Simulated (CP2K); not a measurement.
# GeNH5 (SMILES [NH2][GeH3]), step by step

Wanted: a structure relaxation (singlet GeNH5, PM6), then energy and forces (doublet [GeNH5]−, PM6), then a structure relaxation (doublet [GeNH5]−, PM6), then energy and forces (singlet GeNH5, PM6) of GeH5N. 

Program for the calculation: CP2K 2026.2.

## (1) The molecule

GeNH5 has 7 atoms, charge 0, and is taken as a singlet. As SMILES, `[NH2][GeH3]`. The coordinates come from a PBE0-D4/def2-TZVP relaxation. The run starts from this shape.

Bond lengths: N1–Ge2 1.843 Å, N1–H3 1.011 Å, N1–H4 1.011 Å, Ge2–H5 1.536 Å, Ge2–H6 1.548 Å, Ge2–H7 1.536 Å. Angles: N1–Ge2–H5 106.8°, N1–Ge2–H6 114.5°, N1–Ge2–H7 106.9°, Ge2–N1–H3 113.7°, Ge2–N1–H4 113.6°, H5–Ge2–H6 108.8°, H5–Ge2–H7 111.1°, H6–Ge2–H7 108.7°, H3–N1–H4 108.0°.

## (2) A geometry optimisation at PM6 (run 1)

The input, mol.inp:

```
&GLOBAL
   PROJECT mol
   RUN_TYPE GEO_OPT
   PRINT_LEVEL LOW
&END

! ionic moves
&MOTION
   &GEO_OPT
      OPTIMIZER BFGS
      MAX_ITER 100
      MAX_FORCE 4.5E-04
      RMS_FORCE 3.0E-04
   &END
   ! extra output
   &PRINT
      &TRAJECTORY
         &EACH
            GEO_OPT 1
         &END
      &END
      &FORCES ON
         &EACH
            GEO_OPT 1
         &END
      &END
      &RESTART OFF
      &END
      &RESTART_HISTORY OFF
      &END
   &END
&END

&FORCE_EVAL
   METHOD QS
   &DFT
      ! Quickstep
      &QS
         METHOD PM6
         EPS_DEFAULT 1.0E-10
         &SE
            &COULOMB
               CUTOFF [angstrom] 50
               RC_RANGE [angstrom] 0
            &END
            &EXCHANGE
               CUTOFF [angstrom] 50
               RC_RANGE [angstrom] 0
            &END
         &END
      &END
      &POISSON
         PERIODIC NONE
         POISSON_SOLVER ANALYTIC
      &END
      &SCF
         SCF_GUESS ATOMIC
         EPS_SCF 1.0E-06
         MAX_SCF 100
         ADDED_MOS 2
         &DIAGONALIZATION
            ALGORITHM STANDARD
         &END
         &MIXING
            METHOD DIRECT_P_MIXING
            ALPHA 0.4
         &END
      &END
      ! extra output
      &PRINT
         &MOMENTS
            PERIODIC F
            REFERENCE COM
            MAX_MOMENT 1
         &END
         &MULLIKEN OFF
         &END
         &HIRSHFELD OFF
         &END
      &END
   &END
   ! atoms, cell and kinds
   &SUBSYS
      ! vacuum box
      &CELL
         ABC 14.8 15 14.5
         PERIODIC NONE
      &END
      &COORD
         N      6.997550     6.456350     7.253300
         Ge     7.262850     8.280050     7.238200
         H      7.467850     5.984250     8.013700
         H      6.022550     6.189550     7.274900
         H      6.528550     8.826250     6.004500
         H      6.739950     9.015750     8.495500
         H      8.777450     8.509950     7.126100
      &END
   &END
&END
```

On the command line:

```bash
OMP_NUM_THREADS=1 cp2k.psmp mol.inp > mol.out
```

The program printed:

```text
CP2K| version string:                                       CP2K version 2026.2
[...]
 GLOBAL| Method name                                                        CP2K
[...]
 GLOBAL| Run type                                                        GEO_OPT
[...]
                             - Atoms:                                          7
[...]
                             - Spherical basis functions:                     13
[...]
 Number of electrons:                                                         14
[...]
     1 P_Mix/Diag. 0.40E+00    0.0     0.84127132        -8.5172019079 -8.52E+00
[...]
  *** SCF run converged in    16 steps ***
[...]
 ENERGY| Total FORCE_EVAL ( QS ) energy [hartree]            -12.019790736426685
[...]
 OPT| Step number                                                              0
[...]
 OPT| Total energy [hartree]                                      -12.0197907364
[...]
 OPT| Step number                                                              6
[...]
 OPT| Total energy [hartree]                                      -12.0209480028
[...]
     7 DIIS/Diag.  0.77E-07    0.0     0.00000010       -12.0209482533 -2.46E-12
  *** SCF run converged in     7 steps ***
  Core-core repulsion energy [eV]:                            488.42913785312368
  Core Hamiltonian energy [eV]:                              -513.39503255032628
  Two-electron integral energy [eV]:                         -604.28148508626919
  Electronic energy [eV]:                                    -815.53577509346087
  Total energy [eV]:                                         -327.10663724033719
  Atomic reference energy [eV]:                               327.93684581310464
  Heat of formation [kcal/mol]:                                19.14506601961616
[...]
 ENERGY| Total FORCE_EVAL ( QS ) energy [hartree]            -12.020948253299668
[...]
```

Wall time 1.5 s (1 thread of AMD EPYC 7R43 (Zen 3), shared host); peak memory 0.18 GiB.

The path in brief:

```
step  energy from the first frame kept (eV)  largest force (eV/Å)
   1                                 0.0000                0.2925
   2                                -0.0038                0.1085
   3                                -0.0051                0.0301
   4                                -0.0052                0.0128
   5                                -0.0052                0.0119
   6                                -0.0052                0.0084
   7                                -0.0052                0.0045
   8                                -0.0052                0.0045
```

After the run. Bond lengths: N1–Ge2 1.867 Å, N1–H3 1.011 Å, N1–H4 1.011 Å, Ge2–H5 1.522 Å, Ge2–H6 1.523 Å, Ge2–H7 1.523 Å. Angles: N1–Ge2–H5 104.2°, N1–Ge2–H6 111.2°, N1–Ge2–H7 104.1°, Ge2–N1–H3 114.8°, Ge2–N1–H4 114.8°, H5–Ge2–H6 112.2°, H5–Ge2–H7 112.4°, H6–Ge2–H7 112.2°, H3–N1–H4 107.1°.

## (3) The doublet anion: energy and gradient at PM6 (run 2)

The input, calc.inp:

```
&force_eval
  method Quickstep
  &dft
    charge -1
    multiplicity 2
    uks T
    &qs
      method PM6
      eps_default 1.0E-10
      &se
        &coulomb
          cutoff [angstrom] 50
          rc_range [angstrom] 0
        &end
        &exchange
          cutoff [angstrom] 50
          rc_range [angstrom] 0
        &end
      &end
    &end
    &poisson
      periodic NONE
      poisson_solver ANALYTIC
    &end
    &scf
      scf_guess ATOMIC
      eps_scf 1.0E-06
      max_scf 80
      added_mos 8
      &diagonalization
        algorithm STANDARD
      &end
      &mixing
        method DIRECT_P_MIXING
        alpha 0.4
      &end
    &end
    &print
      &moments
        periodic F
        reference COM
        max_moment 1
      &end
      &mo ON
        energies T
        occupation_numbers T
        ndigits 6
        &each
          qs_scf 0
        &end
        add_last NUMERIC
      &end
      &hirshfeld OFF
      &end
    &end
  &end
  &subsys
    &cell
      abc 14.7 15 14.5
      periodic NONE
    &end
    &coord
      N      6.944977     6.496548     7.258411
      Ge     7.215210     8.344071     7.239527
      H      7.413225     6.007296     8.009446
      H      5.975274     6.210110     7.275494
      H      6.479160     8.816191     5.993216
      H      6.675008     8.992704     8.506784
      H      8.724726     8.497759     7.113622
    &end
  &end
  &print
    &forces ON
    &end
  &end
&end

&global
  project calc
  run_type ENERGY_FORCE
  print_level MEDIUM
&end
```

On the command line:

```bash
OMP_NUM_THREADS=1 cp2k.psmp -i calc.inp > calc.out 2>&1
```

The program printed:

```text
CP2K| version string:                                       CP2K version 2026.2
[...]
 GLOBAL| Method name                                                        CP2K
[...]
 GLOBAL| Run type                                                   ENERGY_FORCE
[...]
 *** WARNING in qs_environment.F:2191 :: More ADDED_MOs requested for beta ***
 *** spin than available.                                                  ***
[...]
                             - Atoms:                                          7
[...]
                             - Spherical basis functions:                     13
[...]
 Number of electrons:                                                          8
[...]
     1 P_Mix/Diag. 0.40E+00    0.0     0.42650411        -8.6558119005 -8.66E+00
[...]
    18 DIIS/Diag.  0.19E-06    0.0     0.00000046       -12.0012286471 -1.00E-11
  *** SCF run converged in    18 steps ***
  Core-core repulsion energy [eV]:                            488.42905488723591
  Core Hamiltonian energy [eV]:                              -537.43491609100579
  Two-electron integral energy [eV]:                         -555.12835652382569
  Electronic energy [eV]:                                    -814.99909435291875
  Total energy [eV]:                                         -326.57003946568273
  Atomic reference energy [eV]:                               327.93684581310464
  Heat of formation [kcal/mol]:                                31.51930564893412
[...]
 SE_DIPOLE| Moment [Debye]          0.18597255      -2.62154142      -1.08412576
 SE_DIPOLE| Derivative [a.u.]       0.00000000       0.00000000       0.00000000
 ENERGY| Total FORCE_EVAL ( QS ) energy [hartree]            -12.001228647069146
[...]
```

Run time: 1.4 s. Hardware: 1 thread of AMD EPYC 7R43 (Zen 3), shared host; peak memory 0.18 GiB.

## (4) The doublet anion: a geometry optimisation at PM6 (run 3)

The input, mol.inp:

```
&FORCE_EVAL
  METHOD QUICKSTEP
  &DFT
    CHARGE -1
    MULTIPLICITY 2
    UKS T
    &QS
      METHOD PM6
      EPS_DEFAULT 1.0E-10
      &SE
        &COULOMB
          CUTOFF [angstrom] 50
          RC_RANGE [angstrom] 0
        &END COULOMB
        &EXCHANGE
          CUTOFF [angstrom] 50
          RC_RANGE [angstrom] 0
        &END EXCHANGE
      &END SE
    &END QS
    &POISSON
      PERIODIC NONE
      POISSON_SOLVER ANALYTIC
    &END POISSON
    &SCF
      SCF_GUESS ATOMIC
      EPS_SCF 1.0E-06
      MAX_SCF 80
      ADDED_MOS 8
      &DIAGONALIZATION
        ALGORITHM STANDARD
      &END DIAGONALIZATION
      &MIXING
        METHOD DIRECT_P_MIXING
        ALPHA 0.4
      &END MIXING
    &END SCF
    &PRINT
      &MOMENTS
        PERIODIC F
        REFERENCE COM
        MAX_MOMENT 1
      &END MOMENTS
      &MULLIKEN OFF
      &END MULLIKEN
      &HIRSHFELD OFF
      &END HIRSHFELD
    &END PRINT
  &END DFT
  &SUBSYS
    &CELL
      ABC 14.7 15 14.5
      PERIODIC NONE
    &END CELL
    &COORD
      N      6.944977     6.496548     7.258411
      Ge     7.215210     8.344071     7.239527
      H      7.413225     6.007296     8.009446
      H      5.975274     6.210110     7.275494
      H      6.479160     8.816191     5.993216
      H      6.675008     8.992704     8.506784
      H      8.724726     8.497759     7.113622
    &END COORD
  &END SUBSYS
&END FORCE_EVAL

&MOTION
  &GEO_OPT
    OPTIMIZER BFGS
    MAX_ITER 100
    MAX_FORCE 4.5E-04
    RMS_FORCE 3.0E-04
  &END GEO_OPT
  &PRINT
    &TRAJECTORY
      &EACH
        GEO_OPT 1
      &END EACH
    &END TRAJECTORY
    &FORCES ON
      &EACH
        GEO_OPT 1
      &END EACH
    &END FORCES
    &RESTART OFF
    &END RESTART
    &RESTART_HISTORY OFF
    &END RESTART_HISTORY
  &END PRINT
&END MOTION

&GLOBAL
  PROJECT mol
  RUN_TYPE GEO_OPT
  PRINT_LEVEL LOW
&END GLOBAL
```

On the command line:

```bash
OMP_NUM_THREADS=1 cp2k.psmp -i mol.inp > mol.out 2>&1
```

The program printed:

```text
CP2K| version string:                                       CP2K version 2026.2
[...]
 GLOBAL| Method name                                                        CP2K
[...]
 GLOBAL| Run type                                                        GEO_OPT
[...]
                             - Atoms:                                          7
[...]
                             - Spherical basis functions:                     13
[...]
 Number of electrons:                                                          8
[...]
     1 P_Mix/Diag. 0.40E+00    0.0     0.42650411        -8.6558119005 -8.66E+00
[...]
  *** SCF run converged in    18 steps ***
[...]
 ENERGY| Total FORCE_EVAL ( QS ) energy [hartree]            -12.001228647069146
[...]
 OPT| Step number                                                              0
[...]
 OPT| Total energy [hartree]                                      -12.0012286471
[...]
 OPT| Step number                                                             11
[...]
 OPT| Total energy [hartree]                                      -12.0179099427
[...]
     1 P_Mix/Diag. 0.40E+00    0.0     0.00000054       -12.0179106452 -1.20E+01
  *** SCF run converged in     1 steps ***
  Core-core repulsion energy [eV]:                            467.78315668344356
  Core Hamiltonian energy [eV]:                              -536.09509421395353
  Two-electron integral energy [eV]:                         -517.42408438004202
  Electronic energy [eV]:                                    -794.80713640397448
  Total energy [eV]:                                         -327.02397972053097
  Atomic reference energy [eV]:                               327.93684581310464
  Heat of formation [kcal/mol]:                                21.05119385979541
[...]
 ENERGY| Total FORCE_EVAL ( QS ) energy [hartree]            -12.017910645207337
[...]
```

Run time: 2 s. Hardware: 1 thread of AMD EPYC 7R43 (Zen 3), shared host; peak memory 0.18 GiB.

The path in brief:

```
step  energy from the first frame kept (eV)  largest force (eV/Å)
   1                                 0.0000                1.8467
   2                                -0.1951                1.0819
   3                                -0.2366                0.5310
   4                                -0.2564                0.3011
   5                                -0.2607                0.1338
   6                                -0.2624                0.0688
   7                                -0.2631                0.0313
   8                                -0.2636                0.0280
   9                                -0.2638                0.0305
  10                                -0.2639                0.0209
  11                                -0.2640                0.0125
  12                                -0.2640                0.0042
  13                                -0.2640                0.0042
```

After the run. Bond lengths: N1–H3 1.005 Å, N1–H4 1.005 Å, Ge2–H5 1.499 Å, Ge2–H6 1.493 Å, Ge2–H7 1.499 Å. Angles: H3–N1–H4 105.4°, H5–Ge2–H6 119.8°, H5–Ge2–H7 117.5°, H6–Ge2–H7 119.8°. A long bond or contact: N1–Ge2 2.311 Å.

## (5) Energy and forces at PM6 (run 4)

The input, mol.inp:

```
&GLOBAL
    PROJECT_NAME mol
    RUN_TYPE ENERGY_FORCE
    PRINT_LEVEL MEDIUM
&END GLOBAL

&FORCE_EVAL
    METHOD QS
    &DFT
        &QS
            METHOD PM6
            EPS_DEFAULT 1.0E-10
            &SE
                &COULOMB
                    CUTOFF [angstrom] 50
                    RC_RANGE [angstrom] 0
                &END COULOMB
                &EXCHANGE
                    CUTOFF [angstrom] 50
                    RC_RANGE [angstrom] 0
                &END EXCHANGE
            &END SE
        &END QS
        &POISSON
            PERIODIC NONE
            POISSON_SOLVER ANALYTIC
        &END POISSON
        &SCF
            SCF_GUESS ATOMIC
            EPS_SCF 1.0E-06
            MAX_SCF 100
            ADDED_MOS 2
            &DIAGONALIZATION
                ALGORITHM STANDARD
            &END DIAGONALIZATION
            &MIXING
                METHOD DIRECT_P_MIXING
                ALPHA 0.4
            &END MIXING
        &END SCF
        &PRINT
            &MOMENTS
                PERIODIC F
                REFERENCE COM
                MAX_MOMENT 1
            &END MOMENTS
            &MO ON
                ENERGIES T
                OCCUPATION_NUMBERS T
                NDIGITS 6
                &EACH
                    QS_SCF 0
                &END EACH
                ADD_LAST NUMERIC
            &END MO
            &HIRSHFELD OFF
            &END HIRSHFELD
        &END PRINT
    &END DFT
    &SUBSYS
        &CELL
            ABC 14.7 15 14.6
            PERIODIC NONE
        &END CELL
        &COORD
            N      6.989950     6.237092     7.107838
            Ge     7.221268     8.529490     7.288855
            H      7.412270     5.976752     7.981706
            H      5.998796     6.176122     7.261673
            H      6.426627     8.652202     6.023561
            H      6.648816     9.023248     8.576439
            H      8.701204     8.327392     7.159468
        &END COORD
    &END SUBSYS
    &PRINT
        &FORCES ON
        &END FORCES
    &END PRINT
&END FORCE_EVAL
```

On the command line:

```bash
OMP_NUM_THREADS=1 cp2k.psmp mol.inp > mol.out
```

The program printed:

```text
CP2K| version string:                                       CP2K version 2026.2
[...]
 GLOBAL| Method name                                                        CP2K
[...]
 GLOBAL| Run type                                                   ENERGY_FORCE
[...]
                             - Atoms:                                          7
[...]
                             - Spherical basis functions:                     13
[...]
 Number of electrons:                                                         14
[...]
     1 P_Mix/Diag. 0.40E+00    0.0     0.87408868        -8.5630119704 -8.56E+00
[...]
    15 DIIS/Diag.  0.24E-06    0.0     0.00000044       -11.9782604862 -5.51E-12
  *** SCF run converged in    15 steps ***
  Core-core repulsion energy [eV]:                            467.78313934977388
  Core Hamiltonian energy [eV]:                              -509.44406300579953
  Two-electron integral energy [eV]:                         -568.56824073750738
  Electronic energy [eV]:                                    -793.72818337455328
  Total energy [eV]:                                         -325.94504402477935
  Atomic reference energy [eV]:                               327.93684581310464
  Heat of formation [kcal/mol]:                                45.93204405052419
[...]
 SE_DIPOLE| Moment [Debye]          0.76064993      -1.68588709      -1.96164209
 SE_DIPOLE| Derivative [a.u.]       0.00000000       0.00000000       0.00000000
 ENERGY| Total FORCE_EVAL ( QS ) energy [hartree]            -11.978260486236039
[...]
```

Run time: 1.2 s. Hardware: 1 thread of AMD EPYC 7R43 (Zen 3), shared host; peak memory 0.18 GiB.

## (6) Summary of results

```
                                                              quantity          value
                                   run 1, PM6: total energy at the end   -12.02095 Eh
                                             run 1, PM6: dipole moment         1.93 D
                                         run 1, PM6: heat of formation  19.1 kcal/mol
                                    doublet anion, run 2: total energy   -12.00123 Eh
              doublet anion, run 2: HOMO energy (highest over α and β)        0.21 eV
               doublet anion, run 2: LUMO energy (lowest over α and β)        8.16 eV
       doublet anion, run 2: heat of formation at this unrelaxed shape  31.5 kcal/mol
                        doublet anion, run 2: largest force on an atom     2.814 eV/Å
                         doublet anion, run 3: total energy at the end   -12.01791 Eh
                               doublet anion, run 3: heat of formation  21.1 kcal/mol
                                              run 4, PM6: total energy   -11.97826 Eh
                                             run 4, PM6: dipole moment         2.70 D
                                               run 4, PM6: HOMO energy       -9.83 eV
                                               run 4, PM6: LUMO energy       -0.52 eV
                                             run 4, PM6: HOMO–LUMO gap        9.32 eV
                 run 4, PM6: heat of formation at this unrelaxed shape  45.9 kcal/mol
                                  run 4, PM6: largest force on an atom     3.798 eV/Å
adiabatic electron affinity (to the doublet anion, no zero-point term)      -0.083 eV
```

What this shows: The adiabatic electron affinity (to the doublet anion, no zero-point term) is −0.08 eV (−1.9 kcal/mol). The largest force (run 4, PM6) is 3.80 eV/Å: the shape isn't a stationary point for this species at this level. The optimisation (run 1, PM6) took 7 steps. Mulliken charges (doublet anion, run 2) run from -0.97 on Ge2 to +0.16 on H3. The HOMO (doublet anion, run 2) lies at positive energy, 0.21 eV: the electron is unbound at this level or held by a compact basis; values depend on the basis.
